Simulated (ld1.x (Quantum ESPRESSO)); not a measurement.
# A PAW potential for tantalum, from input to tests

Aim: build the potential from the settings below, then test how well it stands in for the atom: other configurations, scattering, ghost states and the plane-wave cutoff that it needs.

Method: ld1.x (Quantum ESPRESSO) 7.5, PBE, scalar-relativistic.

### 1 Starting point

The settings as typed:

| Quantity | Value |
| --- | --- |
| element | tantalum (Ta, Z = 73) |
| type | PAW |
| frozen core | [Kr] 4d10 4f14 |
| valence charge | 13 |
| reference configuration | 5s2 5p6 5d3 6s2 6p0 |
| partial waves | 5s (bound): rcut 1.64, rcutus 1.86 bohr; 6s (bound): rcut 1.64, rcutus 1.86 bohr; 5p (bound): rcut 2.38, rcutus 2.82 bohr; 6p (bound, empty): rcut 2.38, rcutus 2.82 bohr; 5d (bound): rcut 2.14, rcutus 2.72 bohr; 5d channel at 4.45 Ry: rcut 2.14, rcutus 2.72 bohr; 5f channel at 0.1 Ry: rcut 1.86, rcutus 2.38 bohr; 5f channel at 1.15 Ry: rcut 1.86, rcutus 2.38 bohr |
| local potential | all-electron potential smoothed inside 2.38 bohr (lloc = -2) |
| core correction | not asked for |
| augmentation charge | BG, radius 1.80 bohr |

An earlier all-electron run gives the scale for the radii.

All-electron outer shells of the reference configuration (PBE, scalar-relativistic, ld1.x):

```
shell  level (eV)  outermost node (bohr)  outermost maximum (bohr)
   4d     -222.19                   0.22                      0.46
   5s      -73.00                   0.54                      0.98
   5p      -39.40                   0.58                      1.13
   4f      -24.70                      –                      0.44
   6s       -5.44                   1.32                      2.78
   5d       -3.59                   0.65                      1.58
   6p       -1.39                   1.60                      3.89
```

### 2 Generating the potential

File Ta.in:

```
 &input
   title='Ta', zed=73., rel=1, dft='PBE', iswitch=3,
   config='[Xe] 4f14 5d3 5f-2 6s2 6p0',
   nld=4, rlderiv=3.05, eminld=-7.0, emaxld=5.0, deld=0.02
 /
 &inputp
   pseudotype=3, lpaw=.true., tm=.true., lloc=-2, rcloc=2.38,
   nlcc=.false.,
   which_augfun='BG', rmatch_augfun=1.80,
   file_pseudopw='Ta.UPF', file_wfcaegen='ae.wfc', file_wfcncgen='nc.wfc', file_beta='beta', file_chi='chi', file_wfcusgen='us.wfc'
 /
8
5S  1  0   2.00   0.00  1.64  1.86  0.0
6S  2  0   2.00   0.00  1.64  1.86  0.0
5P  2  1   6.00   0.00  2.38  2.82  0.0
6P  3  1   0.00   0.00  2.38  2.82  0.0
5D  3  2   3.00   0.00  2.14  2.72  0.0
5D  3  2   0.00   4.45  2.14  2.72  0.0
5F  4  3  -2.00   0.10  1.86  2.38  0.0
5F  4  3  -2.00   1.15  1.86  2.38  0.0
 &test
   configts(1)='5s2 5p6 5d3 6s2 6p0'
 /
```

Started as:

```
$ ld1.x < Ta.in > Ta.out
```

Output in Ta.out (without the banner and most projector matrices):

```text
     Program LD1 v.7.5
     --------------------------- All-electron run ----------------------------

     Ta
     scalar relativistic calculation

     atomic number is 73.00
     dft =PBE   lsd =0 sic =0 latt =0  beta=0.20 tr2=1.0E-14
     Exchange-correlation= PBE
                           (   1   4   3   4   0   0   0)
     mesh =1273 r(mesh) = 100.43799 a.u. xmin = -7.00 dx = 0.01250
     1 Ry =  13.60569312 eV, c = 137.03599908

     n l     nl                  e(Ry)          e(Ha)          e(eV)
     1 0     1S 1( 2.00)     -4951.7605     -2475.8802    -67372.1337
     2 0     2S 1( 2.00)      -850.7551      -425.3776    -11575.1131
     2 1     2P 1( 6.00)      -745.4767      -372.7383    -10142.7271
     3 0     3S 1( 2.00)      -194.8940       -97.4470     -2651.6676
     3 1     3P 1( 6.00)      -163.5864       -81.7932     -2225.7059
     4 0     4S 1( 2.00)       -39.7359       -19.8680      -540.6347
     4 1     4P 1( 6.00)       -29.4680       -14.7340      -400.9329
     3 2     3D 1(10.00)      -127.0809       -63.5405     -1729.0238
     5 0     5S 1( 2.00)        -5.3656        -2.6828       -73.0021
     5 1     5P 1( 6.00)        -2.8957        -1.4479       -39.3986
     4 2     4D 1(10.00)       -16.3309        -8.1655      -222.1936
     4 3     4F 1(14.00)        -1.8157        -0.9079       -24.7045
     5 2     5D 1( 3.00)        -0.2639        -0.1320        -3.5906
     6 0     6S 1( 2.00)        -0.4000        -0.2000        -5.4422
     6 1     6P 1( 0.00)        -0.1023        -0.0511        -1.3912

     final scf error:  1.8E-15 reached in  29 iterations

     Etot =  -31209.127620 Ry,  -15604.563810 Ha, -424621.813034 eV

     Ekin =   34296.311234 Ry,   17148.155617 Ha,  466625.085903 eV
     Encl =  -77083.937461 Ry,  -38541.968731 Ha,-1048780.397810 eV
     Eh   =   12208.679052 Ry,    6104.339526 Ha,  166107.540615 eV
     Exc  =    -630.180445 Ry,    -315.090222 Ha,   -8574.041741 eV

     normalization and overlap integrals

     s(1S/1S) =  1.000000  <r> =   0.0187  <r2> =    0.0005  r(max) =   0.0116
     s(2S/2S) =  1.000000  <r> =   0.0789  <r2> =    0.0074  r(max) =   0.0670
     s(2P/2P) =  1.000000  <r> =   0.0706  <r2> =    0.0061  r(max) =   0.0549
     s(3S/3S) =  1.000000  <r> =   0.2048  <r2> =    0.0479  r(max) =   0.1891
     s(3P/3P) =  1.000000  <r> =   0.2049  <r2> =    0.0487  r(max) =   0.1868
     s(4S/4S) =  1.000000  <r> =   0.4587  <r2> =    0.2376  r(max) =   0.4262
     s(4P/4P) =  1.000000  <r> =   0.4877  <r2> =    0.2706  r(max) =   0.4480
     s(3D/3D) =  1.000000  <r> =   0.1856  <r2> =    0.0404  r(max) =   0.1529
     s(5S/5S) =  1.000000  <r> =   1.1000  <r2> =    1.3609  r(max) =   0.9847
     s(5P/5P) =  1.000000  <r> =   1.2940  <r2> =    1.9028  r(max) =   1.1298
     s(4D/4D) =  1.000000  <r> =   0.5231  <r2> =    0.3173  r(max) =   0.4593
     s(4F/4F) =  1.000000  <r> =   0.6395  <r2> =    0.5210  r(max) =   0.4424
     s(5D/5D) =  1.000000  <r> =   2.2575  <r2> =    6.3202  r(max) =   1.5833
     s(6S/6S) =  1.000000  <r> =   3.2994  <r2> =   12.4368  r(max) =   2.7789
     s(6P/6P) =  1.000000  <r> =   4.9596  <r2> =   28.8401  r(max) =   3.8944

     ------------------------ End of All-electron run ------------------------

     --------------------- Generating PAW atomic setup --------------------

      Generating local potential from pseudized AE potential:
      Matching radius rcloc =   2.3800
      Enforcing V''(0)=0 (lloc=-2)

      Local pseudo, rcloc= 2.362 Estimated cut-off energy=     5.90 Ry

      Computing core charge for PAW:

       r > 0.88 : true rho core
       r < 0.88 : rho core = a sin(br)/r    a=  32.74  b=   3.01

      Integrated core pseudo-charge :  13.46
      Wfc-us  5S rcutus= 1.840  Estimated cut-off energy=    16.51 Ry
      Wfc-us  6S rcutus= 1.840  Estimated cut-off energy=    33.40 Ry
      Wfc-us  5P rcutus= 2.814  Estimated cut-off energy=    11.39 Ry
      Wfc-us  6P rcutus= 2.814  Estimated cut-off energy=     8.79 Ry
      Wfc-us  5D rcutus= 2.744  Estimated cut-off energy=    15.39 Ry
      Wfc-us  5D rcutus= 2.744  Estimated cut-off energy=    17.74 Ry
      Wfc-us  5F rcutus= 2.362  Estimated cut-off energy=    25.12 Ry
      Wfc-us  5F rcutus= 2.362  Estimated cut-off energy=    26.08 Ry

     Required augmentation: BG   radius:    1.800000
     Message from routine us2paw:
     WARNING: using Bloechl style augmentation functions is not a good idea, as analytical overlap are not implemented in pwscf: use BESSEL or GAUSS instead.
     Message from routine us2paw:
     WARNING: using Bloechl style augmentation functions is not a good idea, as analytical overlap are not implemented in pwscf: use BESSEL or GAUSS instead.
     Message from routine us2paw:
     WARNING: using Bloechl style augmentation functions is not a good idea, as analytical overlap are not implemented in pwscf: use BESSEL or GAUSS instead.
     Message from routine us2paw:
     WARNING: using Bloechl style augmentation functions is not a good idea, as analytical overlap are not implemented in pwscf: use BESSEL or GAUSS instead.
     [... 1 repeated line left out ...]
     WARNING: using Bloechl style augmentation functions is not a good idea, as analytical overlap are not implemented in pwscf: use BESSEL or GAUSS instead.
     [... 1 repeated line left out ...]
     WARNING: using Bloechl style augmentation functions is not a good idea, as analytical overlap are not implemented in pwscf: use BESSEL or GAUSS instead.
     [... 1 repeated line left out ...]
     WARNING: using Bloechl style augmentation functions is not a good idea, as analytical overlap are not implemented in pwscf: use BESSEL or GAUSS instead.
     [... 1 repeated line left out ...]
     WARNING: using Bloechl style augmentation functions is not a good idea, as analytical overlap are not implemented in pwscf: use BESSEL or GAUSS instead.
     [... 1 repeated line left out ...]
     WARNING: using Bloechl style augmentation functions is not a good idea, as analytical overlap are not implemented in pwscf: use BESSEL or GAUSS instead.
     [... 1 repeated line left out ...]
     WARNING: using Bloechl style augmentation functions is not a good idea, as analytical overlap are not implemented in pwscf: use BESSEL or GAUSS instead.
     [... 1 repeated line left out ...]
     WARNING: using Bloechl style augmentation functions is not a good idea, as analytical overlap are not implemented in pwscf: use BESSEL or GAUSS instead.
     [... 1 repeated line left out ...]
     WARNING: using Bloechl style augmentation functions is not a good idea, as analytical overlap are not implemented in pwscf: use BESSEL or GAUSS instead.
     [... 1 repeated line left out ...]
     WARNING: using Bloechl style augmentation functions is not a good idea, as analytical overlap are not implemented in pwscf: use BESSEL or GAUSS instead.
     [... 1 repeated line left out ...]
     WARNING: using Bloechl style augmentation functions is not a good idea, as analytical overlap are not implemented in pwscf: use BESSEL or GAUSS instead.
     [... 1 repeated line left out ...]
     WARNING: using Bloechl style augmentation functions is not a good idea, as analytical overlap are not implemented in pwscf: use BESSEL or GAUSS instead.
     [... 1 repeated line left out ...]
     WARNING: using Bloechl style augmentation functions is not a good idea, as analytical overlap are not implemented in pwscf: use BESSEL or GAUSS instead.
     [... 1 repeated line left out ...]
     WARNING: using Bloechl style augmentation functions is not a good idea, as analytical overlap are not implemented in pwscf: use BESSEL or GAUSS instead.
     [... 1 repeated line left out ...]
     WARNING: using Bloechl style augmentation functions is not a good idea, as analytical overlap are not implemented in pwscf: use BESSEL or GAUSS instead.
     [... 1 repeated line left out ...]
     WARNING: using Bloechl style augmentation functions is not a good idea, as analytical overlap are not implemented in pwscf: use BESSEL or GAUSS instead.
     [... 1 repeated line left out ...]
     WARNING: using Bloechl style augmentation functions is not a good idea, as analytical overlap are not implemented in pwscf: use BESSEL or GAUSS instead.
     [... 1 repeated line left out ...]
     WARNING: using Bloechl style augmentation functions is not a good idea, as analytical overlap are not implemented in pwscf: use BESSEL or GAUSS instead.
     [... 1 repeated line left out ...]
     WARNING: using Bloechl style augmentation functions is not a good idea, as analytical overlap are not implemented in pwscf: use BESSEL or GAUSS instead.
     [... 1 repeated line left out ...]
     WARNING: using Bloechl style augmentation functions is not a good idea, as analytical overlap are not implemented in pwscf: use BESSEL or GAUSS instead.
     [... 1 repeated line left out ...]
     WARNING: using Bloechl style augmentation functions is not a good idea, as analytical overlap are not implemented in pwscf: use BESSEL or GAUSS instead.
     [... 1 repeated line left out ...]
     WARNING: using Bloechl style augmentation functions is not a good idea, as analytical overlap are not implemented in pwscf: use BESSEL or GAUSS instead.
     [... 1 repeated line left out ...]
     WARNING: using Bloechl style augmentation functions is not a good idea, as analytical overlap are not implemented in pwscf: use BESSEL or GAUSS instead.
     [... 1 repeated line left out ...]
     WARNING: using Bloechl style augmentation functions is not a good idea, as analytical overlap are not implemented in pwscf: use BESSEL or GAUSS instead.
     [... 1 repeated line left out ...]
     WARNING: using Bloechl style augmentation functions is not a good idea, as analytical overlap are not implemented in pwscf: use BESSEL or GAUSS instead.
     [... 1 repeated line left out ...]
     WARNING: using Bloechl style augmentation functions is not a good idea, as analytical overlap are not implemented in pwscf: use BESSEL or GAUSS instead.
     [... 1 repeated line left out ...]
     WARNING: using Bloechl style augmentation functions is not a good idea, as analytical overlap are not implemented in pwscf: use BESSEL or GAUSS instead.
     Gaussians generated with zeta:    10.427517

     Estimated PAW energy = -726.420831 Ryd

     The PAW screened D coefficients
    -3.43311    -0.61653     0.00000     0.00000     0.00000     0.00000
     0.00000     0.00000
    -0.61653    -0.59912     0.00000     0.00000     0.00000     0.00000
     0.00000     0.00000
     0.00000     0.00000    -2.75084    -0.24004     0.00000     0.00000
     0.00000     0.00000
     0.00000     0.00000    -0.24004     0.07604     0.00000     0.00000
     0.00000     0.00000
     0.00000     0.00000     0.00000     0.00000    -0.54164     0.12005
     0.00000     0.00000
     0.00000     0.00000     0.00000     0.00000     0.12005     0.61245
     0.00000     0.00000
     0.00000     0.00000     0.00000     0.00000     0.00000     0.00000
    -0.01978    -0.02982
     0.00000     0.00000     0.00000     0.00000     0.00000     0.00000
    -0.02982    -0.04401

     The PAW descreened D coefficients (US)
    -4.78519    -3.10003     0.00000     0.00000     0.00000     0.00000
     0.00000     0.00000
    -3.10003    -2.20434     0.00000     0.00000     0.00000     0.00000
     0.00000     0.00000
     0.00000     0.00000    10.17719     2.50595     0.00000     0.00000
     0.00000     0.00000
     0.00000     0.00000     2.50595     0.22511     0.00000     0.00000
     0.00000     0.00000
     0.00000     0.00000     0.00000     0.00000     3.76977     3.89369
     0.00000     0.00000
     0.00000     0.00000     0.00000     0.00000     3.89369     1.80438
     0.00000     0.00000
     0.00000     0.00000     0.00000     0.00000     0.00000     0.00000
     0.22555     0.15574
     0.00000     0.00000     0.00000     0.00000     0.00000     0.00000
     0.15574     0.11441

     ------------------- End of pseudopotential generation -------------------

     [... the all-electron block is printed once more ...]


     Computing logarithmic derivative in   3.05204

       Warning: n=3, l=1 expected 1 nodes, found 0
       Setting wfc to zero for this iteration
       (This warning will only be printed once per wavefunction)

       Zero norm: self consistency problem; state:  5 (l=  1, j=0.0)
     Computing logarithmic derivative in   3.05204
     Computing the partial wave expansion
     R is outside the sphere for l=    0 j= 0.00
     R is outside the sphere for l=    0 j= 0.00
     R is outside the sphere for l=    1 j= 0.00
     R is outside the sphere for l=    1 j= 0.00
     R is outside the sphere for l=    2 j= 0.00
     R is outside the sphere for l=    2 j= 0.00
     R is outside the sphere for l=    3 j= 0.00
     R is outside the sphere for l=    3 j= 0.00

     ---------------------- Testing the pseudopotential ----------------------

     Ta
     scalar relativistic calculation

     atomic number is 73.00   valence charge is 13.00
     dft = SLA  PW   PBX  PBC   lsd =0 sic =0 latt =0  beta=0.20 tr2=1.0E-14
     mesh =1273 r(mesh) = 100.43799 xmin = -7.00 dx = 0.01250

     n l     nl             e AE (Ry)        e PS (Ry)    De AE-PS (Ry)
     1 0     5S   1( 2.00)       -5.36556       -5.36557        0.00001
     2 1     5P   1( 6.00)       -2.89574       -2.89571       -0.00004
     3 2     5D   1( 3.00)       -0.26390       -0.26389       -0.00001
     2 0     6S   1( 2.00)       -0.40000       -0.39998       -0.00001
     3 1     6P   1( 0.00)       -0.10225       -0.10225        0.00000

     eps = 9.5E-16  iter =  8

     Etot =  -31209.127620 Ry,  -15604.563810 Ha, -424621.813034 eV
     Etotps =  -726.420734 Ry,    -363.210367 Ha,   -9883.457590 eV

     Ekin =     226.218487 Ry,     113.109244 Ha,    3077.859313 eV
     Encl =    -412.595723 Ry,    -206.297861 Ha,   -5613.650789 eV
     Ehrt =      90.136809 Ry,      45.068404 Ha,    1226.373761 eV
     Ecxc =    -630.180307 Ry,    -315.090154 Ha,   -8574.039875 eV

     ---------------------- End of pseudopotential test ----------------------
```

It took 2.4 s on 1 thread of Neoverse-V1, shared host. This counts the later configuration tests of the new file too.

All-electron and pseudo partial waves u(r) = r·R(r), from the program's wave files:

```
r (bohr)    6s AE    6s PS
   0.141   0.1209   0.2424
   0.282  -0.1118   0.4477
   0.423  -0.1466   0.5864
   0.564   0.0544   0.6430
   0.705   0.2273   0.6176
   0.846   0.2910   0.5242
   0.987   0.2594   0.3856
   1.128   0.1678   0.2268
   1.269   0.0477   0.0688
   1.410  -0.0789  -0.0750
   1.551  -0.1988  -0.1995
   1.692  -0.3049  -0.3053
   1.833  -0.3945  -0.3945
   1.974  -0.4671  -0.4671
   2.115  -0.5236  -0.5236
   2.256  -0.5656  -0.5656
   2.397  -0.5948  -0.5948
   2.538  -0.6130  -0.6130
   2.679  -0.6220  -0.6220
   2.820  -0.6230  -0.6230
   2.961  -0.6176  -0.6176
   3.102  -0.6068  -0.6068
   3.243  -0.5919  -0.5919
   3.384  -0.5736  -0.5736
   3.525  -0.5529  -0.5529
   3.666  -0.5303  -0.5303
```

[end of part 1 of 2]
